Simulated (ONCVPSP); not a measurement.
**An ONCV potential for Cm, from input to tests**

Aim: build the potential from the settings below, then test how well it stands in for the atom: other configurations, scattering, ghost states and the plane-wave cutoff that it needs.

Method: ONCVPSP 4.0.1, PBE, scalar-relativistic.

**1. Settings**

The settings as typed:

```
element                 : curium (Cm, Z = 96)
type                    : optimised norm-conserving Vanderbilt (ONCV)
frozen core             : [Xe] 4f14 5d10
valence charge          : 18
reference configuration : 5f7 6s2 6p6 6d1 7s1 (charge +1)
partial waves           : 6s+7s: rc 2.25 bohr, ncon 4, nbas 7, qcut 5.5 1/bohr, 2 projectors; 6p: rc 1.85 bohr, ncon 5, nbas 9, qcut 4.6 1/bohr, 2 projectors, debl 3.5 Ha; 6d: rc 3.35 bohr, ncon 3, nbas 8, qcut 4.7 1/bohr, 1 projector; 5f: rc 1.75 bohr, ncon 3, nbas 8, qcut 8.5 1/bohr, 2 projectors, debl 1.8 Ha
local potential         : polynomial inside 1.70 bohr (lpopt 5, dvloc0 -1 Ha)
core correction         : polynomial model core, fcfact 0.4
```

An earlier all-electron run gives the scale for the radii.

All-electron outer shells of the reference configuration (PBE, scalar-relativistic, ld1.x):

| shell | level (eV) | outermost node (bohr) | outermost maximum (bohr) |
| --- | --- | --- | --- |
| 5d | -127.46 | 0.40 | 0.73 |
| 6s | -62.49 | 0.72 | 1.23 |
| 6p | -32.38 | 0.82 | 1.49 |
| 5f | -13.21 | 0.40 | 0.91 |
| 7s | -9.89 | 1.60 | 3.11 |
| 6d | -7.83 | 0.98 | 2.19 |
| 7p | -5.48 | 2.03 | 4.26 |

**2. Generating the potential**

Input file Cm.dat:

```
# ATOM AND REFERENCE CONFIGURATION
# atsym  z   nc   nv     iexc    psfile
  Cm 96.00   13    5        4      upf
#
#   n    l    f
    1    0    2.00
    2    0    2.00
    2    1    6.00
    3    0    2.00
    3    1    6.00
    3    2   10.00
    4    0    2.00
    4    1    6.00
    4    2   10.00
    4    3   14.00
    5    0    2.00
    5    1    6.00
    5    2   10.00
    5    3    7.00
    6    0    2.00
    6    1    6.00
    6    2    1.00
    7    0    1.00
#
# PSEUDOPOTENTIAL AND OPTIMIZATION
# lmax
    3
#
#   l,   rc,      ep,       ncon, nbas, qcut
    0    2.25    0.00    4    7    5.50
    1    1.85    0.00    5    9    4.60
    2    3.35    0.00    3    8    4.70
    3    1.75    0.00    3    8    8.50
#
# LOCAL POTENTIAL
# lloc, lpopt,  rc(5),   dvloc0
    4    5    1.70   -1.00
#
# VANDERBILT-KLEINMAN-BYLANDER PROJECTORs
# l, nproj, debl
    0    2    2.90
    1    2    3.50
    2    1    1.70
    3    2    1.80
#
# MODEL CORE CHARGE
# icmod, fcfact, rcfact
    1    0.40    0.00
#
# LOG DERIVATIVE ANALYSIS
# epsh1, epsh2, depsh
   -4.00    5.00    0.02
#
# OUTPUT GRID
# rlmax, drl
    6.00    0.01
#
# TEST CONFIGURATIONS
# ncnf
    4
# nvcnf
#   n    l    f
    5
    5    3    7.00
    6    0    2.00
    6    1    6.00
    6    2    1.00
    7    0    2.00
#
    5
    5    3    7.00
    6    0    2.00
    6    1    6.00
    6    2    1.00
    7    0    0.00
#
    5
    5    3    7.00
    6    0    2.00
    6    1    6.00
    6    2    0.00
    7    0    0.00
#
    6
    5    3    7.00
    6    0    2.00
    6    1    6.00
    6    2    0.00
    7    0    2.00
    7    1    1.00
#
```

Started as:

```sh
$ oncvpsp.x < Cm.dat > Cm.out
```

Output in Cm.out (without the consistency checks and plot data):

```text
ONCVPSP  (Optimized Norm-Conservinng Vanderbilt PSeudopotential)
scalar-relativistic version 4.0.1

#   n    l    f        energy (Ha)
    1    0    2.00    -4.7403817E+03
    2    0    2.00    -9.0133230E+02
    2    1    6.00    -7.3612279E+02
    3    0    2.00    -2.3095495E+02
    3    1    6.00    -1.8560323E+02
    3    2   10.00    -1.4906846E+02
    4    0    2.00    -6.0590988E+01
    4    1    6.00    -4.5817679E+01
    4    2   10.00    -3.1922299E+01
    4    3   14.00    -1.7519504E+01
    5    0    2.00    -1.3991984E+01
    5    1    6.00    -9.3310496E+00
    5    2   10.00    -4.6841393E+00
    5    3    7.00    -4.8560175E-01
    6    0    2.00    -2.2963686E+00
    6    1    6.00    -1.1898609E+00
    6    2    1.00    -2.8776700E-01
    7    0    1.00    -3.6333840E-01

Reference configufation results
  iterations    30
  all-electron total energy (Ha)   -3.12253936D+04

Begin loop to  construct optimized pseudo wave functions
and semi-local pseudopoentials for all angular momenta

Calculating optimized projector #   1

 for l=   0

    Fraction of norm inside rc  0.969181
    Optimizing pswf for qcut=   5.50 a_B^-1,  ecut=  15.14 Ha
    Residual kinetic energy error=  3.23D-06 Ha

    Energy error per electron        Cutoff
         Ha          eV             Ha
         0.01000     0.27211        7.90
         0.00100     0.02721       10.63
         0.00010     0.00272       12.70
         0.00001     0.00027       14.31

Calculating optimized projector #   2

 for l=   0

    Fraction of norm inside rc  0.104085
    Optimizing pswf for qcut=   5.50 a_B^-1,  ecut=  15.14 Ha
    Residual kinetic energy error=  9.73D-06 Ha

    Energy error per electron        Cutoff
         Ha          eV             Ha
         0.01000     0.27211        6.79
         0.00100     0.02721       10.52
         0.00010     0.00272       13.01
         0.00001     0.00027       15.11

   Wellstate for l =  1  n =  8
     eigenvalue =   2.3101
     asymptotic potential =   2.8101
     half-point radius =  3.2060

Calculating optimized projector #   1

 for l=   1

    Fraction of norm inside rc  0.665638
    Optimizing pswf for qcut=   4.60 a_B^-1,  ecut=  10.60 Ha
    Residual kinetic energy error=  8.21D-03 Ha

    Energy error per electron        Cutoff
         Ha          eV             Ha
         0.01000     0.27211       10.07
         0.00100     0.02721       56.00
         0.00010     0.00272       73.62
         0.00001     0.00027       81.93

Calculating optimized projector #   2

 for l=   1

    Fraction of norm inside rc  0.082915
    Optimizing pswf for qcut=   4.60 a_B^-1,  ecut=  10.60 Ha
    Residual kinetic energy error=  1.44D-02 Ha

    Energy error per electron        Cutoff
         Ha          eV             Ha
         0.01000     0.27211       11.33
         0.00100     0.02721       26.30
         0.00010     0.00272       66.95
         0.00001     0.00027       80.69

Calculating optimized projector #   1

 for l=   2

    Fraction of norm inside rc  0.727922
    Optimizing pswf for qcut=   4.71 a_B^-1,  ecut=  11.07 Ha
    Residual kinetic energy error=  5.53D-09 Ha

    Energy error per electron        Cutoff
         Ha          eV             Ha
         0.01000     0.27211        4.22
         0.00100     0.02721        5.86
         0.00010     0.00272        7.20
         0.00001     0.00027        8.40

   Wellstate for l =  3  n =  7
     eigenvalue =   1.3144
     asymptotic potential =   1.8144
     half-point radius =  4.4782

Calculating optimized projector #   1

 for l=   3

    Fraction of norm inside rc  0.849655
    Optimizing pswf for qcut=   8.50 a_B^-1,  ecut=  36.15 Ha
    Residual kinetic energy error=  7.88D-05 Ha

    Energy error per electron        Cutoff
         Ha          eV             Ha
         0.01000     0.27211       28.05
         0.00100     0.02721       32.10
         0.00010     0.00272       35.76
         0.00001     0.00027      113.98

Calculating optimized projector #   2

 for l=   3

    Fraction of norm inside rc  0.068443
    Optimizing pswf for qcut=   8.50 a_B^-1,  ecut=  36.15 Ha
    Residual kinetic energy error=  1.07D-04 Ha

    Energy error per electron        Cutoff
         Ha          eV             Ha
         0.01000     0.27211       26.68
         0.00100     0.02721       32.02
         0.00010     0.00272       36.59
         0.00001     0.00027       90.30

Construct Vanderbilt / Kleinmman-Bylander projectors

B matrix Hermiticity error, ll=   0
   1   2    2.3779E-04

  Orthonormal projector coefficients  7.9411E+00  1.4219E+00

B matrix Hermiticity error, ll=   1
   1   2   -4.5300E-04

  Orthonormal projector coefficients  8.5569E+00  2.0927E+00

B matrix Hermiticity error, ll=   3
   1   2   -2.7070E-04

  Orthonormal projector coefficients -5.5333E+00 -1.8851E+00

Model core correction analysis
  based on d2Exc/dn_idn_j

d2excae - all-electron derivatives

   -1.580185D-02   -1.539768D-02   -1.150526D-02   -4.538046D-03
   -2.195229D-03
   -1.539683D-02   -2.233177D-02   -1.768183D-02   -5.345865D-03
   -1.732561D-03
   -1.150225D-02   -1.768268D-02   -1.992521D-02   -1.079420D-02
   -3.840729D-03
   -4.586314D-03   -5.365787D-03   -1.094097D-02   -1.491350D-02
   -1.083914D-02
   -2.299481D-03   -1.767674D-03   -4.124200D-03   -1.140382D-02
   -1.169757D-02

d2excps - pseudofunction derivatives with no core correction

   -2.871579D-02   -2.471258D-02   -1.617915D-02   -5.439069D-03
   -3.031516D-03
   -2.471116D-02   -2.837408D-02   -1.802804D-02   -5.821187D-03
   -2.620256D-03
   -1.617638D-02   -1.802877D-02   -2.045819D-02   -1.111035D-02
   -3.958813D-03
   -5.487386D-03   -5.841131D-03   -1.125720D-02   -1.493855D-02
   -1.093158D-02
   -3.135839D-03   -2.655034D-03   -4.242392D-03   -1.149663D-02
   -1.182318D-02

rms 2nd derivative error    4.129558E-03

Polynomial model core charge

d2excps - pseudofunction derivatives with core correction

   -1.902929D-02   -1.704507D-02   -1.357644D-02   -5.128306D-03
   -2.223911D-03
   -1.704439D-02   -1.739083D-02   -1.564384D-02   -5.573249D-03
   -1.436642D-03
   -1.357349D-02   -1.564461D-02   -1.954202D-02   -1.098126D-02
   -3.735794D-03
   -5.176583D-03   -5.593167D-03   -1.112803D-02   -1.488432D-02
   -1.088738D-02
   -2.328145D-03   -1.471740D-03   -4.019270D-03   -1.145219D-02
   -1.166448D-02

rms 2nd derivative error    1.527966E-03

Pseudoatom total energy  -95.122301

Diagnostic tests using Vanderbilt-Kleinman-Bylander pseudopotentials
  1 or more projectors used as specified by nproj input data

   l    rcore       rmatch      e in        delta e   norm test  slope test

   0   2.2610852   2.3297367  -2.2963686   0.0000012   1.0001733   1.0001626
   0   2.2610852   2.3297367  -0.3633384   0.0000017   1.0000319   1.0000269

   1   1.8560239   1.9123768  -1.1898609  -0.0000065   1.0000983   1.0001141
   1   1.8560239   1.9123768   2.3101391   0.0000605   1.0004733   1.0004733

   2   3.3557041   3.4575906  -0.2877670  -0.0000009   0.9999994   0.9999987

   3   1.7587404   1.8121396  -0.4856017  -0.0001075   1.0001154   1.0000059
   3   1.7587404   1.8121396   1.3143983  -0.0000892   1.0004525   1.0004525

 Testing for bound ghosts
   n   l    E NL Schr. Eq   E Basis Diag.   E Cutoff

   1   0       -2.296367       -2.296367     37.39
   2   0       -0.363337       -0.352163     37.39

   2   1       -1.189867       -1.189764    114.69

   3   2       -0.287768       -0.287673     22.94

   4   3       -0.485709       -0.485223    125.88

 Testing for highly-localized positive-energy ghosts
       l    <radius>/rc     E Basis Diag.   E Cutoff

       0        0.668975        1.910593     37.39  WARNING - GHOST(+)

       1        0.853672        7.209012    114.69  WARNING - GHOST(+)

Test configuration 0

   n   l     f        eae           eps        diff
   1   0  2.0000-4740.38169311
   2   0  2.0000 -901.33230017
   2   1  6.0000 -736.12279464
   3   0  2.0000 -230.95495246
   3   1  6.0000 -185.60323064
   3   2 10.0000 -149.06846491
   4   0  2.0000  -60.59098764
   4   1  6.0000  -45.81767896
   4   2 10.0000  -31.92229946
   4   3 14.0000  -17.51950372
   5   0  2.0000  -13.99198447
   5   1  6.0000   -9.33104959
   5   2 10.0000   -4.68413929
   5   3  7.0000   -0.48560175   -0.48570930   -1.08D-04
   6   0  2.0000   -2.29636862   -2.29636746    1.16D-06
   6   1  6.0000   -1.18986085   -1.18986738   -6.53D-06
   6   2  1.0000   -0.28776700   -0.28776790   -9.05D-07
   7   0  1.0000   -0.36333840   -0.36333665    1.75D-06

    Total energies and differences
      AE_ref= -3.12253936D+04  AE_tst= -3.12253936D+04  dif=  0.00D+00
      PS_ref= -9.51223007D+01  PS_tst= -9.51223007D+01  dif= -6.39D-13
      PSP excitation error=  6.39D-13

Test configuration 1

   n   l     f        eae           eps        diff
   1   0  2.0000-4740.14456048
   2   0  2.0000 -901.09617575
   2   1  6.0000 -735.88666350
   3   0  2.0000 -230.71916130
   3   1  6.0000 -185.36743884
   3   2 10.0000 -148.83270103
   4   0  2.0000  -60.35510509
   4   1  6.0000  -45.58179679
   4   2 10.0000  -31.68643659
   4   3 14.0000  -17.28367390
   5   0  2.0000  -13.75614870
   5   1  6.0000   -9.09517914
   5   2 10.0000   -4.44826456
   5   3  7.0000   -0.24988151   -0.24962892    2.53D-04
   6   0  2.0000   -2.05989006   -2.05939830    4.92D-04
   6   1  6.0000   -0.95364642   -0.95380875   -1.62D-04
   6   2  1.0000   -0.07374954   -0.07388838   -1.39D-04
   7   0  2.0000   -0.16635620   -0.16630623    5.00D-05

    Total energies and differences
      AE_ref= -3.12253936D+04  AE_tst= -3.12256561D+04  dif= -2.62D-01
      PS_ref= -9.51223007D+01  PS_tst= -9.53848907D+01  dif= -2.63D-01
      PSP excitation error=  1.29D-04

Test configuration 2

   n   l     f        eae           eps        diff
   1   0  2.0000-4740.65808961
   2   0  2.0000 -901.60723908
   2   1  6.0000 -736.39774501
   3   0  2.0000 -231.22917734
   3   1  6.0000 -185.87745222
   3   2 10.0000 -149.34267322
   4   0  2.0000  -60.86531688
   4   1  6.0000  -46.09200579
   4   2 10.0000  -32.19659781
   4   3 14.0000  -17.79373307
   5   0  2.0000  -14.26617465
   5   1  6.0000   -9.60530148
   5   2 10.0000   -4.95844782
   5   3  7.0000   -0.75912381   -0.75979493   -6.71D-04
   6   0  2.0000   -2.57127841   -2.57191569   -6.37D-04
   6   1  6.0000   -1.46269050   -1.46247694    2.14D-04
   6   2  1.0000   -0.53375787   -0.53352099    2.37D-04

    Total energies and differences
      AE_ref= -3.12253936D+04  AE_tst= -3.12249220D+04  dif=  4.72D-01
      PS_ref= -9.51223007D+01  PS_tst= -9.46504351D+01  dif=  4.72D-01
      PSP excitation error= -3.01D-04

Test configuration 3

   n   l     f        eae           eps        diff
   1   0  2.0000-4741.03143186
   2   0  2.0000 -901.98129362
   2   1  6.0000 -736.77184659
   3   0  2.0000 -231.60077760
   3   1  6.0000 -186.24901229
   3   2 10.0000 -149.71455155
   4   0  2.0000  -61.23661601
   4   1  6.0000  -46.46330931
   4   2 10.0000  -32.56791881
   4   3 14.0000  -18.16482413
   5   0  2.0000  -14.63696969
   5   1  6.0000   -9.97636919
   5   2 10.0000   -5.33037567
   5   3  7.0000   -1.12826097   -1.12900731   -7.46D-04
   6   0  2.0000   -2.94370666   -2.94272844    9.78D-04
   6   1  6.0000   -1.82475863   -1.82473474    2.39D-05

    Total energies and differences
      AE_ref= -3.12253936D+04  AE_tst= -3.12242335D+04  dif=  1.16D+00
      PS_ref= -9.51223007D+01  PS_tst= -9.39616539D+01  dif=  1.16D+00
      PSP excitation error= -5.32D-04

Test configuration 4

   n   l     f        eae           eps        diff
   1   0  2.0000-4740.23977651
   2   0  2.0000 -901.19275256
   2   1  6.0000 -735.98323989
   3   0  2.0000 -230.81471995
   3   1  6.0000 -185.46297833
   3   2 10.0000 -148.92844046
   4   0  2.0000  -60.45066065
   4   1  6.0000  -45.67738833
   4   2 10.0000  -31.78207121
   4   3 14.0000  -17.37919082
   5   0  2.0000  -13.85196056
   5   1  6.0000   -9.19128901
   5   2 10.0000   -4.54519861
   5   3  7.0000   -0.34667072   -0.34636326    3.07D-04
   6   0  2.0000   -2.15944197   -2.15744252    2.00D-03
   6   1  6.0000   -1.04846594   -1.04881449   -3.49D-04
   7   0  2.0000   -0.21607624   -0.21592747    1.49D-04
   7   1  1.0000   -0.07151503   -0.07156393   -4.89D-05

    Total energies and differences
      AE_ref= -3.12253936D+04  AE_tst= -3.12256064D+04  dif= -2.13D-01
      PS_ref= -9.51223007D+01  PS_tst= -9.53350605D+01  dif= -2.13D-01
      PSP excitation error= -8.90D-05
```

Wall time 6.2 s (1 thread, shared host).

Partial waves on a coarse radial grid (AE all-electron, PS pseudo):

```
r (bohr)    5f AE   5f PS
   0.168  -0.4422  0.0052
   0.335  -0.2476  0.0696
   0.503   0.3809  0.2721
   0.670   0.7989  0.5955
   0.838   0.9589  0.9105
   1.005   0.9595  1.0677
   1.172   0.8862  1.0305
   1.340   0.7858  0.8758
   1.508   0.6818  0.7090
   1.675   0.5850  0.5863
   1.842   0.4987  0.4987
   2.010   0.4234  0.4233
   2.178   0.3589  0.3589
   2.345   0.3046  0.3045
   2.512   0.2586  0.2586
   2.680   0.2197  0.2196
   2.848   0.1868  0.1868
   3.015   0.1592  0.1592
   3.182   0.1359  0.1359
   3.350   0.1160  0.1160
   3.518   0.0992  0.0991
   3.685   0.0849  0.0849
   3.852   0.0727  0.0727
   4.020   0.0623  0.0622
   4.188   0.0533  0.0533
   4.355   0.0458  0.0457
```

Densities times 4π (e/bohr³); a dash where the program caps the true core:

```
r (bohr)  pseudo valence  true core  model core
   0.168           1.594          –       100.1
   0.503           4.419          –       78.35
   0.838           11.78      36.78        30.4
   1.172           9.238      4.474       4.473
   1.508           4.484     0.4567      0.4567
   1.842           1.989     0.0468      0.0468
   2.178          0.8465   0.004829    0.004829
   2.512          0.3801  0.0005163   0.0005163
   2.848          0.1875  5.557e-05   5.557e-05
   3.182          0.1028   6.12e-06    6.12e-06
   3.518         0.06056  7.105e-07   7.105e-07
   3.852         0.03728      1e-07       1e-07
   4.188         0.02328          0           0
```

**3. Transferability, from the output's test configurations**

Excitation and ionisation energies from 5f7 6s2 6p6 6d1 7s1, with the error of the potential.

| valence configuration | charge | ΔE all-electron (eV) | error AE − PS (meV) |
| --- | --- | --- | --- |
| 5f7 6s2 6p6 6d1 7s2 | 0 | -7.142 | +3.5 |
| 5f7 6s2 6p6 6d1 7s0 | +2 | 12.832 | -8.2 |
| 5f7 6s2 6p6 6d0 7s0 | +3 | 31.568 | -14 |
| 5f7 6s2 6p6 6d0 7s2 7p1 | 0 | -5.792 | -2.4 |

**4. Scattering by logarithmic derivatives**

Taken from the files of the generation run. The phase is arctan(r·R′/R) of the radial function R, unwrapped, with energies in Ha. A pole is an energy at which the radial function vanishes at the test radius. The pseudo phase is shifted by a multiple of π to meet the all-electron one at the reference energy. Levels narrower than the energy grid can be missing from the poles. The last column is the largest difference on the grid between −0.5 and +0.5 Ha.

| channel | radius (bohr) | reference (Ha) | poles AE | poles PS | window around the reference with phases within 0.05 rad (Ha) | largest difference near zero (rad) |
| --- | --- | --- | --- | --- | --- | --- |
| s | 2.29 | -0.36 | -2.12, 3.15 | -2.12, 1.94, 3.29 | below 1.9 | 0.003 |
| p | 1.88 | -1.19 | 0.31 | 0.30 | below 3.9 | 0.000 |
| d | 3.40 | -0.29 | -0.04, 2.09 | -0.04, 1.70, 3.46 | below 0.5 | 0.018 |
| f | 1.78 | -0.49 | -0.01 | -0.01 | the whole range | 0.000 |

Phases (rad) along the scan:

```
E (Ha)    d AE    d PS    p AE    p PS
 -3.98   1.449   1.449   1.228   1.227
 -3.50   1.439   1.439   1.162   1.161
 -3.02   1.427   1.427   1.048   1.047
 -2.54   1.409   1.409   0.811   0.809
 -2.06   1.385   1.385   0.196   0.194
 -1.58   1.344   1.344  -0.761  -0.761
 -1.10   1.259   1.259  -1.215  -1.215
 -0.62   0.873   0.872  -1.403  -1.403
 -0.14  -1.465  -1.465  -1.506  -1.506
  0.34  -1.868  -1.887  -1.575  -1.575
  0.82  -3.726  -3.986  -1.631  -1.631
  1.30  -4.523  -4.586  -1.684  -1.684
  1.78  -4.661  -4.736  -1.743  -1.743
  2.26  -4.739  -5.082  -1.818  -1.818
  2.74  -4.824  -7.675  -1.935  -1.935
  3.22  -5.067  -7.819  -2.160  -2.164
  3.70  -7.300  -7.887  -2.720  -2.751
  4.18  -7.702  -7.972  -3.676  -3.738
  4.66  -7.787  -8.309  -4.175  -4.222
```

**5. Plane-wave cutoff and ghosts**

From the same output: the cutoffs (Ha) at which the residual kinetic energy of the hardest occupied pseudo-wave falls to 1 and 0.1 mHa per electron are 56 Ha and 74 Ha.

The program's own ghost test: no bound ghost flagged; GHOST(+) flagged for s at 52.0 eV, p at 196.2 eV.

Cutoff (Ha) at which the first wave of each channel reaches a given error (Ha per electron):

```
  error     s     p    d      f
1.0e-02   7.9  10.1  4.2   28.0
3.2e-03   9.4  20.5  5.0   30.1
1.0e-03  10.6  56.0  5.9   32.1
3.2e-04  11.7  67.5  6.5   33.9
1.0e-04  12.7  73.6  7.2   35.8
3.2e-05  13.5  78.4  7.9   66.7
1.0e-05  14.3  81.9  8.4  114.0
```

**6. Results**

| quantity | value |
| --- | --- |
| cutoffs for 1 and 0.1 mHa per electron, occupied waves | 56 Ha and 74 Ha |
| bound ghosts | none found |
| GHOST(+) flags | s at 52 eV, p at 196 eV |
| largest test error (AE − PS) | -14 meV, for 5f7 6s2 6p6 6d0 7s0 |
| largest phase difference near zero energy, channels read | 0.018 rad |
| rms error of d²Exc/dn², without and with the model core | 4.13 and 1.53 mHa |

**Reading.** By total energies transferability is good: the largest error is 14 meV on 31.6 eV, for 5f7 6s2 6p6 6d0 7s0. By its cutoff, 56 Ha for the looser tolerance, it is hard. At the looser tolerance the 6p wave is the slowest; 5f needs 32 Ha. The program's ghost test flags no bound state. The program also flags highly localised states, GHOST(+) (s, p).
